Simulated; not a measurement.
# Nb2Te6Mo: properties of a relaxed candidate

This session takes a relaxed cell of Nb2Te6Mo and sets out to see whether it has a gap, which orbitals make up the states near it and how charge is shared, tighten the relaxation and compute its phonons.

Computed with an electronic-structure code (DFT PBE, scalar-relativistic, plane waves, PAW, unless a step's input says otherwise).

1 further run of the same task is left out (set aside as unsound or not needed).

## Step 1: The structure to begin with

It takes space group P-3m1 (No. 164, trigonal). The conventional cell has a = 3.631 Å, b = 3.631 Å, c = 22.706 Å, α = 90.00°, β = 90.00°, γ = 120.00°. Around Nb (site symmetry 3m) lie 6 Te at 2.80 to 2.81 Å. Around Te (site symmetry 3m) lie 3 Nb at 2.80 Å. Te (site symmetry 3m) is surrounded by 3 Mo at 2.76 Å. Te (site symmetry 3m) has 3 Nb at 2.81 Å as nearest neighbours. Around Mo (site symmetry -3m) lie 6 Te at 2.76 Å.

As a file:

```cif
data_structure
_symmetry_space_group_name_H-M 'P-3m1'
_symmetry_Int_Tables_number 164
_cell_length_a 3.6310
_cell_length_b 3.6310
_cell_length_c 22.7056
_cell_angle_alpha 90.000
_cell_angle_beta 90.000
_cell_angle_gamma 120.000
_cell_volume 259.25
loop_
_atom_site_label
_atom_site_type_symbol
_atom_site_symmetry_multiplicity
_atom_site_Wyckoff_symbol
_atom_site_fract_x
_atom_site_fract_y
_atom_site_fract_z
_atom_site_occupancy
Nb1 Nb 2 c 0.00000 0.00000 0.83704 1
Te1 Te 2 d 0.66667 0.33333 0.08101 1
Te2 Te 2 d 0.66667 0.33333 0.42067 1
Te3 Te 2 d 0.66667 0.33333 0.75456 1
Mo1 Mo 1 b 0.00000 0.00000 0.50000 1
```

It is the end of an earlier relaxation with the same method, from a generated guess; it needn't be the stable form of this composition. At a tolerance of 0.05 Å it has space group P-3m1 (No. 164); it has 28.81 Å³/atom, an uncorrected energy of -0.31 eV/atom over the elements.

## Step 2: Bands, states and charges

Input file input.yaml:

```yaml
crystal:
  lattice:
    - [3.6310235042, -2.89e-08, 0.0]
    - [-1.8155117271, 3.1445586108, 0.0]
    - [0.0, 0.0, 22.70562]
  atoms:
    - { symbol: Nb, position: [0.0, 0.0, 0.837038] }
    - { symbol: Nb, position: [0.0, 0.0, 0.162962] }
    - { symbol: Te, position: [0.6666666667, 0.3333333333, 0.081011] }
    - { symbol: Te, position: [0.6666666667, 0.3333333333, 0.420671] }
    - { symbol: Te, position: [0.6666666667, 0.3333333333, 0.754564] }
    - { symbol: Te, position: [0.3333333333, 0.6666666667, 0.918989] }
    - { symbol: Te, position: [0.3333333333, 0.6666666667, 0.245436] }
    - { symbol: Te, position: [0.3333333333, 0.6666666667, 0.579329] }
    - { symbol: Mo, position: [0.0, 0.0, 0.5] }
basis:
  ecutwfc: 420
kpoints:
  mp_grid: { grid: [12, 12, 2] }
  band_path:
    path:
      - [[0.0, 0.0, 0.0], [0.5, 0.0, 0.0], [0.33333333, 0.33333333, 0.0], [0.0, 0.0, 0.0], [0.0, 0.0, 0.5], [0.5, 0.0, 0.5], [0.33333333, 0.33333333, 0.5], [0.0, 0.0, 0.5]]
      - [[0.5, 0.0, 0.5], [0.5, 0.0, 0.0]]
      - [[0.33333333, 0.33333333, 0.5], [0.33333333, 0.33333333, 0.0]]
    npoints: 14
hamiltonian:
  xc: pbe
scf:
  occupations: { method: gaussian, width: 0.1 }
  n_extra_bands: 22
output:
  forces: true
  stress: true
  eigenvalues: true
  populations: true
  dos: { projected: true, de: 0.02, nscf_kmesh: { grid: [15, 15, 3] } }
  bader: true
```

The run is started by

```console
$ dft run input.yaml --threads 4 --pin off --max-ram 8192MiB --backend cpu --events-out ev --progress --plain --runs-dir out
```

What it wrote:

```text
Warning: RAYON_NUM_THREADS=4 ignored (pool sized by the plan → 4); use --threads N
scf.n_extra_bands = 22 over 68 filled bands (N_el = 136.0): the run solves 90 bands
Engine: dft, aarch64-unknown-linux-gnu
Pseudopotentials: kind: paw
Pseudopotential: Nb, paw, valence charge 13, recommended cutoff 420 eV (normal), Nb.paw
Pseudopotential: Te, paw, valence charge 16, recommended cutoff 420 eV (normal), Te.paw
Pseudopotential: Mo, paw, valence charge 14, recommended cutoff 420 eV (normal), Mo.paw
Functional definition: PBE
  parameter kappa = 0.804
  parameter beta = 0.06672455060314922
  exchange = pbe_x(kappa = kappa, mu = beta*pi^2/3)
  correlation = pbe_c(beta = beta)
Crystal: 9 atoms, lattice volume = 259.252 Å³
Basis set: ecut = 420 eV, 4995 PW (Γ), exchange–correlation on 50×50×320 points (8 copies of the dense FFT grid, shifted against one another)
Bands: 90, of which v1, the nominal top of the filled ones, is band 68 counted from 1 (67 counted from 0)
Symmetry: 12 space group operations
Space group: P-3m1 (ITA 164), of the structure as read, at distance tolerance 6.4e-5 Å
k-points: 38 of 288
Non-local potential: Nb, projectors of the file, l = 0: 3, l = 1: 2, l = 2: 2, l = 3: 1
Non-local potential: Te, projectors of the file, l = 0: 2, l = 1: 2, l = 2: 2, l = 3: 2
Non-local potential: Mo, projectors of the file, l = 0: 3, l = 1: 2, l = 2: 2, l = 3: 1
PAW form: soft (Blöchl's): semilocal exchange-correlation on the pseudo side does not see the compensation charge
PAW one-centre angular grid: Nb, 590 points (default); XC on 64 Gauss nodes
PAW one-centre angular grid: Te, 590 points (default); XC on 64 Gauss nodes
PAW one-centre angular grid: Mo, 590 points (default); XC on 64 Gauss nodes
Initial density: superposition of atomic densities (neutral atoms: chi_scale 0, normalization atom), corrected by the library's trained network
Initial wavefunctions: pseudopotential atomic-orbital guess
Functional: x = pbe(κ = 0.804, μ = 0.2195149727645171), c = pbe(β = 0.06672455060314922)
SCF iter   1: F=—  HF=-55943.122290 eV  |F-HF|=—  |Δ(HF+E_count)|=         —  Δρ=3.01e-3  dr2=7.34e-2  ethr=1.77e-3  ⟨swp⟩=6.2  Hψ=13280  notcnv=0  defer=158
preconditioner: auto → LDOS  [metal: Δε(μ)=0.014 eV  Ē_g=8.338 eV  σ=0.100 eV  W_gap=0.08  n_scr=82 (ndim 8)  ℏωp=16.6 eV  f_vac=0.085  D(μ)=5.83/eV (n_scr^D=20)  β→1.0]
SCF iter   2: F=—  HF=-55943.119455 eV  |F-HF|=—  |Δ(HF+E_count)|=   2.83e-3  Δρ=1.58e-3  dr2=1.76e-2  ethr=5.39e-5  ⟨swp⟩=2.0  Hψ=4818  notcnv=0  defer=233
SCF iter   3: F=—  HF=-55943.118070 eV  |F-HF|=—  |Δ(HF+E_count)|=   1.39e-3  Δρ=7.21e-4  dr2=4.36e-3  ethr=1.29e-5  ⟨swp⟩=2.0  Hψ=3655  notcnv=0  defer=233
SCF iter   4: F=—  HF=-55943.117646 eV  |F-HF|=—  |Δ(HF+E_count)|=   4.25e-4  Δρ=1.47e-4  dr2=1.17e-4  ethr=3.21e-6  ⟨swp⟩=2.0  Hψ=3467  notcnv=0  defer=233
SCF iter   5: F=—  HF=-55943.117635 eV  |F-HF|=—  |Δ(HF+E_count)|=   1.03e-5  Δρ=5.04e-5  dr2=1.66e-5  ethr=8.60e-8  ⟨swp⟩=2.0  Hψ=3802  notcnv=0  defer=233
SCF iter   6: F=—  HF=-55943.117684 eV  |F-HF|=—  |Δ(HF+E_count)|=   4.91e-5  Δρ=1.31e-5  dr2=5.05e-7  ethr=1.22e-8  ⟨swp⟩=2.0  Hψ=3642  notcnv=0  defer=233
SCF iter   7: F=-55943.117684 eV  HF=-55943.117684 eV  |F-HF|=6.69e-8  |Δ(HF+E_count)|=   3.25e-8  Δρ=4.51e-6  dr2=9.96e-8  ethr=7.35e-11  ⟨swp⟩=13.2  Hψ=18189  notcnv=0
SCF 1 converged in 7 iterations: F = -55943.117684 eV  dr2 = 9.96e-8
NSCF: frozen V_eff on 129 k-points
NSCF: frozen V_eff on 73 k-points
SCF converged after 7 iterations
Free energy (F): -55943.117684 eV
Harris-Foulkes:  -55943.117684 eV  (|F-HF|=6.69e-8)
Internal energy: -55943.088505 eV  (E = F + TS)
E sigma→0 (E₀):  -55943.103095 eV
Entropy (-TS):   -0.029179 eV (-3.242 meV/atom)
Fermi energy:    10.557121 eV
--- Per-component energies (eV) ---
  E_band       = -1950.848988
  E_kinetic    = 2309.586018
  E_local      = -12538.813261  (includes V_loc(G=0)·N_el)
  E_nonlocal   = -1476.765916
  E_hartree    = 6836.861409
  E_xc         = -1278.507991
  E_vxc        = -1277.476530  (∫ρ·V_xc dr)
  E_paw        = -37324.039106  (= ΣΔE_a)
  E_vpaw       = -2641.093594  (= ΣTr[D̂ρ^β])
  E_aug_tail   = -0.001151  (compensation charges beyond the density's cutoff)
  E_ewald      = -12471.408507
  E_smearing   = -0.029179  (= −TS)
  E_closure    = -0.000000  (closes the sum)
  Σ components = -55943.117684   (vs F -55943.117684, Δ=0.00e0)
--- Forces (eV/Å), atoms counted from 1 ---
  atom   1  Nb     0.00000000     0.00000000    -0.00124693
  atom   2  Nb    -0.00000000     0.00000000     0.00124693
  atom   3  Te    -0.00000000     0.00000000    -0.00184448
  atom   4  Te    -0.00000000     0.00000000    -0.00182385
  atom   5  Te    -0.00000000     0.00000000    -0.00053141
  atom   6  Te     0.00000000     0.00000000     0.00184448
  atom   7  Te     0.00000000    -0.00000000     0.00053141
  atom   8  Te     0.00000000    -0.00000000     0.00182385
  atom   9  Mo     0.00000000     0.00000000     0.00000000
  max |Σ_I F_I| component: 3.32e-18 eV/Å
--- Stress (GPa, compression-positive) ---
       -0.001345      -0.000000       0.000000
        0.000000      -0.001345       0.000000
        0.000000      -0.000000      -0.007515
  P = ⅓ Tr σ = -0.0034 GPa (-0.034 kbar)
--- Band table (eV; the first three rows and the last of 38) ---
  k-point 0: bands = ["-50.8531", "-44.7309", "-44.7309", "-26.6000", "-26.6000", "-26.5905", "-26.5905", "-26.5272", "-26.5272", "-26.5210", "-26.5210", "-26.4949", "-26.4938", "-26.1641", "-26.1641", "-26.1640", "-26.1640", "-26.1439", "-26.1439", "-26.1439", "-26.1439", "-26.1209", "-26.1209", "-26.1206", "-26.1206", "-26.1031", "-26.1025", "-26.0951", "-26.0951", "-26.0951", "-26.0951", "-26.0753", "-26.0753", "-24.9188", "-24.9188", "-24.8852", "-20.7751", "-20.7751", "-20.7668", "-20.7668", "-20.7668", "-20.7668", "-2.3433", "-1.9848", "-1.8928", "-1.5047", "-1.2290", "-1.0851", "5.0957", "5.4966", "5.7712", "7.8796", "7.8796", "7.9606", "7.9953", "8.6700", "8.6700", "8.6776", "8.6776", "9.2540", "9.6148", "9.7157", "9.7157", "10.2855", "10.6635", "10.7218", "10.7218", "10.7233", "10.7233", "11.4815", "11.4815", "11.7814", "11.7814", "11.8346", "11.8346", "13.8347", "13.8347", "14.3176", "14.3176", "14.4087", "14.4087", "15.4175", "15.9636", "16.2098", "16.2362", "16.7658", "16.9057", "18.3535", "18.4314", "18.6758"]
  k-point 1: bands = ["-50.8531", "-44.7309", "-44.7309", "-26.6000", "-26.6000", "-26.5906", "-26.5906", "-26.5272", "-26.5272", "-26.5210", "-26.5210", "-26.4949", "-26.4938", "-26.1641", "-26.1641", "-26.1640", "-26.1640", "-26.1439", "-26.1439", "-26.1439", "-26.1439", "-26.1209", "-26.1209", "-26.1206", "-26.1206", "-26.1031", "-26.1025", "-26.0951", "-26.0951", "-26.0951", "-26.0951", "-26.0753", "-26.0753", "-24.9188", "-24.9188", "-24.8852", "-20.7751", "-20.7751", "-20.7668", "-20.7668", "-20.7668", "-20.7668", "-2.3431", "-1.9917", "-1.8826", "-1.5139", "-1.2170", "-1.0916", "5.1625", "5.3320", "5.9003", "7.6090", "7.8796", "7.8796", "8.6312", "8.6700", "8.6700", "8.6777", "8.6777", "8.7763", "9.7157", "9.7157", "9.8131", "10.2507", "10.6622", "10.7218", "10.7218", "10.7233", "10.7233", "11.4813", "11.4813", "11.7830", "11.7830", "11.8331", "11.8331", "13.8352", "13.8352", "14.3145", "14.3145", "14.4112", "14.4112", "15.5647", "15.8139", "16.1705", "16.2918", "16.3561", "17.6394", "17.9512", "18.6521", "18.6759"]
  k-point 2: bands = ["-50.8528", "-44.7302", "-44.7302", "-26.5994", "-26.5989", "-26.5913", "-26.5896", "-26.5278", "-26.5275", "-26.5220", "-26.5209", "-26.4945", "-26.4933", "-26.1641", "-26.1640", "-26.1631", "-26.1630", "-26.1440", "-26.1440", "-26.1430", "-26.1430", "-26.1213", "-26.1210", "-26.1210", "-26.1207", "-26.1026", "-26.1020", "-26.0955", "-26.0955", "-26.0952", "-26.0952", "-26.0748", "-26.0748", "-24.9256", "-24.9200", "-24.8819", "-20.7772", "-20.7772", "-20.7720", "-20.7720", "-20.7690", "-20.7690", "-2.2537", "-1.8948", "-1.8034", "-1.4505", "-1.1739", "-1.0339", "5.2064", "5.6028", "5.8757", "7.4373", "7.7301", "7.9141", "8.1021", "8.5542", "8.7022", "8.7126", "8.7934", "9.3687", "9.5116", "9.5788", "9.6478", "10.1149", "10.2177", "10.4311", "10.4800", "10.4925", "10.6557", "11.2698", "11.5523", "11.6786", "11.7939", "11.9598", "12.0104", "13.2789", "13.6982", "13.8030", "13.8855", "14.1896", "14.3054", "15.7095", "16.3178", "16.5998", "16.7729", "17.1707", "17.3281", "18.2175", "18.4481", "18.6131"]
  k-point 37: bands = ["-50.8467", "-44.7190", "-44.7190", "-26.5996", "-26.5835", "-26.5835", "-26.5823", "-26.5349", "-26.5349", "-26.5348", "-26.5230", "-26.4871", "-26.4871", "-26.1581", "-26.1579", "-26.1551", "-26.1551", "-26.1372", "-26.1372", "-26.1350", "-26.1350", "-26.1258", "-26.1258", "-26.1239", "-26.1232", "-26.1007", "-26.1007", "-26.0983", "-26.0983", "-26.0944", "-26.0944", "-26.0674", "-26.0674", "-24.9853", "-24.9853", "-24.8309", "-20.8715", "-20.8715", "-20.8709", "-20.8709", "-20.7247", "-20.7247", "-0.2767", "-0.2767", "0.0797", "0.0797", "0.1134", "0.1134", "5.7959", "5.9552", "5.9552", "6.1930", "6.2998", "6.3592", "6.3592", "6.4042", "6.4042", "7.1557", "7.4625", "7.5676", "7.5676", "7.6129", "7.9345", "7.9345", "7.9823", "7.9823", "10.7969", "10.7969", "10.8512", "11.4938", "11.4938", "11.6912", "11.6912", "11.9823", "11.9943", "12.7629", "12.7629", "13.4943", "13.4943", "13.9484", "13.9484", "14.7016", "14.8111", "16.2528", "16.4565", "16.4565", "16.5116", "17.3941", "17.3941", "17.5838"]
--- Löwdin populations: 9 sites ---
  site symbol       q [e]
     0     Nb     12.9686
     1     Nb     12.9686
     2     Te     15.9282
     3     Te     15.9073
     4     Te     15.9441
     5     Te     15.9282
     6     Te     15.9441
     7     Te     15.9073
     8     Mo     13.9844
  spilling = 0.003818 (of n_electrons = 136.000000)
--- Bader charges: 9 sites ---
  site symbol  charge [e]  shift [e]
     0     Nb      1.0885     0.0005
     1     Nb      1.0884     0.0005
     2     Te     -0.5464     0.0002
     3     Te     -0.3187     0.0003
     4     Te     -0.5528     0.0002
     5     Te     -0.5464     0.0002
     6     Te     -0.5528     0.0002
     7     Te     -0.3187     0.0003
     8     Mo      0.6590     0.0005
  estimated error of the sums over rays = 6.2e-4 e
```

It took 72 s on 4 threads of Arm Neoverse V1, shared host; peak memory 2 GiB.

Per atom:

```
atom  Löwdin electrons  Bader charge (e)  Bader volume (Å³)
 Nb1             12.97             +1.09               16.0
 Nb2             12.97             +1.09               16.0
 Te3             15.93             -0.55               34.3
 Te4             15.91             -0.32               34.8
 Te5             15.94             -0.55               36.1
 Te6             15.93             -0.55               34.3
 Te7             15.94             -0.55               36.1
 Te8             15.91             -0.32               34.8
 Mo9             13.98             +0.66               16.9
```

The Löwdin counts miss 0.52 of the 136 electrons, which the atomic orbitals do not span, so they are no charges.

bands.tsv at the labelled points (eV, zero at the Fermi level; the bands nearest the Fermi level):

| point | band 64 | band 65 | band 66 | band 67 | band 68 | band 69 | band 70 | band 71 |
| --- | --- | --- | --- | --- | --- | --- | --- | --- |
| Γ | -0.27 | 0.11 | 0.17 | 0.17 | 0.17 | 0.17 | 0.92 | 0.92 |
| M | -1.56 | -1.08 | -0.92 | -0.91 | -0.55 | -0.45 | 0.37 | 0.90 |
| K | -2.62 | -2.58 | -2.58 | 0.24 | 0.24 | 0.29 | 0.91 | 0.91 |
| Γ | -0.27 | 0.11 | 0.17 | 0.17 | 0.17 | 0.17 | 0.92 | 0.92 |
| A | -0.31 | 0.10 | 0.17 | 0.17 | 0.17 | 0.17 | 0.92 | 0.92 |
| L | -1.62 | -1.09 | -0.92 | -0.91 | -0.55 | -0.45 | 0.37 | 0.90 |
| H | -2.62 | -2.58 | -2.58 | 0.24 | 0.24 | 0.29 | 0.94 | 0.94 |
| A | -0.31 | 0.10 | 0.17 | 0.17 | 0.17 | 0.17 | 0.92 | 0.92 |
| L | -1.62 | -1.09 | -0.92 | -0.91 | -0.55 | -0.45 | 0.37 | 0.90 |
| M | -1.56 | -1.08 | -0.92 | -0.91 | -0.55 | -0.45 | 0.37 | 0.90 |
| H | -2.62 | -2.58 | -2.58 | 0.24 | 0.24 | 0.29 | 0.94 | 0.94 |
| K | -2.62 | -2.58 | -2.58 | 0.24 | 0.24 | 0.29 | 0.91 | 0.91 |

Counts of states by energy window (eV from the Fermi level), total and by projection:

```
from  to  total  Nb 4d  Te 5p  Mo 4d
  -5  -4   7.73   0.94   5.52   0.59
  -4  -3   8.03   1.34   4.96   1.13
  -3  -2   9.81   2.06   6.01   1.22
  -2  -1   7.24   1.83   4.14   0.93
  -1   0   5.37   1.90   2.20   1.09
   0   1   6.55   1.72   2.08   2.51
   1   2   8.00   4.51   2.49   0.59
   2   3   6.31   2.04   2.41   1.02
   3   4   5.13   1.92   2.13   0.13
   4   5   2.29   0.12   0.28   0.06
   5   6   5.86   0.25   0.65   0.06
```

Below -5 eV lie 98 or so more states.

## Step 3: Changing settings: hubbard.sites [{species: Mo, l: d, u_eff: 3.0}], hubbard.double_counting amf

Edit input.yaml of step 2 so:

```diff
@@ -19,19 +19,10 @@
   mp_grid: { grid: [12, 12, 2] }
-  band_path:
-    path:
-      - [[0.0, 0.0, 0.0], [0.5, 0.0, 0.0], [0.33333333, 0.33333333, 0.0], [0.0, 0.0, 0.0], [0.0, 0.0, 0.5], [0.5, 0.0, 0.5], [0.33333333, 0.33333333, 0.5], [0.0, 0.0, 0.5]]
-      - [[0.5, 0.0, 0.5], [0.5, 0.0, 0.0]]
-      - [[0.33333333, 0.33333333, 0.5], [0.33333333, 0.33333333, 0.0]]
-    npoints: 14
 hamiltonian:
   xc: pbe
+  hubbard: { sites: [{ species: Mo, l: d, u_eff: 3.0 }], double_counting: amf }
 scf:
   occupations: { method: gaussian, width: 0.1 }
-  n_extra_bands: 22
 output:
   forces: true
+  eigenvalues: true
   stress: true
-  eigenvalues: true
-  populations: true
-  dos: { projected: true, de: 0.02, nscf_kmesh: { grid: [15, 15, 3] } }
-  bader: true
```

The run is started by

```console
$ dft run input.yaml --threads 4 --pin off --max-ram 8192MiB --backend cpu --events-out ev --progress --plain --runs-dir out
```

What it wrote, shortened:

```text
Warning: RAYON_NUM_THREADS=4 ignored (pool sized by the plan → 4); use --threads N
Nb: projections on atomic orbitals take those of the free atom [Ar 3d10] 4s2 4p6 4d4 5s1, of charge +0.00 (hamiltonian.pseudopotentials.projection_atoms); the dataset's partial waves leave at most 4.9e-6 of an orbital's norm unspanned inside its sphere
[...]
  atom   5  Te    -0.00000000     0.00000000     0.00014261
  atom   6  Te     0.00000000    -0.00000000     0.00169102
  atom   7  Te     0.00000000    -0.00000000    -0.00014261
  atom   8  Te     0.00000000     0.00000000     0.01826458
[...]
--- Stress (GPa, compression-positive) ---
        0.040319       0.000000       0.000000
        0.000000       0.040319      -0.000000
        0.000000       0.000000       0.037713
  P = ⅓ Tr σ = 0.0395 GPa (0.395 kbar)
--- Band table (eV; the first three rows and the last of 38) ---
[...]
Occupation matrices written to <dir>
```

Run time: 18 s. Hardware: 4 threads of Arm Neoverse V1, shared host; peak memory 1.5 GiB.

```
    run     ending                                        energy change  pressure (GPa)  gap (eV)  force (eV/Å)  cycles  time
 step 2  converged                                                    0             0.0      0.00          0.00       7  72 s
variant  converged  -4.9 meV/atom (U changed: no physical gain or loss)             0.0      0.00          0.02      13  18 s
```

Changing the Hubbard U moves the energy by -4.9 meV/atom. The U term adds an energy of its own, so the shift says nothing about which run is better.

(Continued in part 2 of 3.)
